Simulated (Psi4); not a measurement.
# A Psi4 job on C16H11NS (SMILES c1ccc2c(c1)sc1ccc(-n3cccc3)cc12)

Aim: the excited states of C16H11NS.

The results are computed with Psi4 1.11.

2 further runs of the same task are left out: 1 that didn't finish, 1 set aside as unsound or not needed.

### Step 1. The structure to begin with

C16H11NS has 29 atoms, charge 0, and is taken as a singlet. As SMILES, `c1ccc2c(c1)sc1ccc(-n3cccc3)cc12`. Geometry: relaxed at GFN2-xTB. This is one conformer, not always the lowest.

Some bond lengths: C1–C2 1.392 Å, C2–C3 1.380 Å, C3–C4 1.392 Å, C4–C5 1.405 Å, C1–C6 1.381 Å, C5–C6 1.385 Å, C5–S7 1.750 Å, S7–C8 1.748 Å, C8–C9 1.384 Å, C9–C10 1.378 Å, C10–C11 1.403 Å, C11–N12 1.398 Å, N12–C13 1.371 Å, C13–C14 1.363 Å, C14–C15 1.412 Å, N12–C16 1.371 Å. Some angles: C1–C2–C3 120.7°, C2–C1–C6 120.7°, C2–C3–C4 119.6°, C3–C4–C5 118.8°, C3–C4–C18 129.3°, C5–C4–C18 111.9°, C4–C5–C6 121.6°, C4–C5–S7 112.7°, C6–C5–S7 125.7°, C1–C6–C5 118.5°.

### Step 2. The job

Contents of c16h11ns.py:

```python
import psi4

psi4.set_memory(3300000000)
psi4.set_num_threads(1)
psi4.core.set_output_file('c16h11ns.out', False)

molecule = psi4.geometry("""
0 1
C
C 1 1.391721
C 2 1.379597 1 120.74955
C 3 1.39194 2 119.64712 1 0.0
C 4 1.405386 3 118.83074 2 0.0
C 1 1.381312 2 120.7155 3 0.0
S 5 1.750307 6 125.67901 1 180.0
C 7 1.747856 5 90.65504 6 180.0
C 8 1.384111 7 126.46787 5 180.0
C 9 1.378397 8 119.08166 7 180.0
C 10 1.403298 9 121.55889 8 0.0
N 11 1.398482 10 120.48529 9 180.0
C 12 1.370745 11 126.16629 10 180.0
C 13 1.362591 12 109.20367 11 180.0
C 14 1.411533 13 107.04578 12 0.0
C 15 1.362634 14 107.06351 13 0.0
C 11 1.391049 12 120.78211 16 180.0
C 17 1.388882 11 120.46471 12 180.0
H 1 1.079538 6 119.57895 5 180.0
H 2 1.079667 3 119.75205 4 180.0
H 3 1.079532 2 120.45892 20 0.0
H 6 1.07891 1 121.20514 19 0.0
H 9 1.078689 10 120.47813 11 180.0
H 10 1.076737 9 118.13986 23 0.0
H 13 1.070016 14 128.22021 15 180.0
H 14 1.072023 13 126.30867 25 0.0
H 15 1.072002 16 126.27641 12 180.0
H 16 1.069968 15 128.18843 27 0.0
H 17 1.07686 18 118.35081 8 180.0
symmetry c1
""")

psi4.set_options({
    'basis': '6-31G',
    'tdscf_states': 5,
    'tdscf_tda': False,
    'basis_set': 'cc-pvdz',
})

result, w = psi4.energy("td-blyp", molecule=molecule, return_wfn=True)
print('E =', round(result, 9))
for k, v in sorted(psi4.core.scalar_variables().items()):
    print(f'{k:45s} {v:18.10f}')
```

Run with:

```
$ python c16h11ns.py
```

c16h11ns.out:

```text
Error: option BASIS_SET is not contained in the list of available options.

Did you mean?
```

Wall time 0.9 s (1 thread of Intel Xeon Platinum 8488C (Sapphire Rapids), shared host); peak memory 0.13 GiB.

### Step 3. What went wrong

The input was rejected.

The telling line is `Error: option BASIS_SET is not contained in the list of available options.`. The cause is that the input text is malformed or holds a word that the program doesn't know.
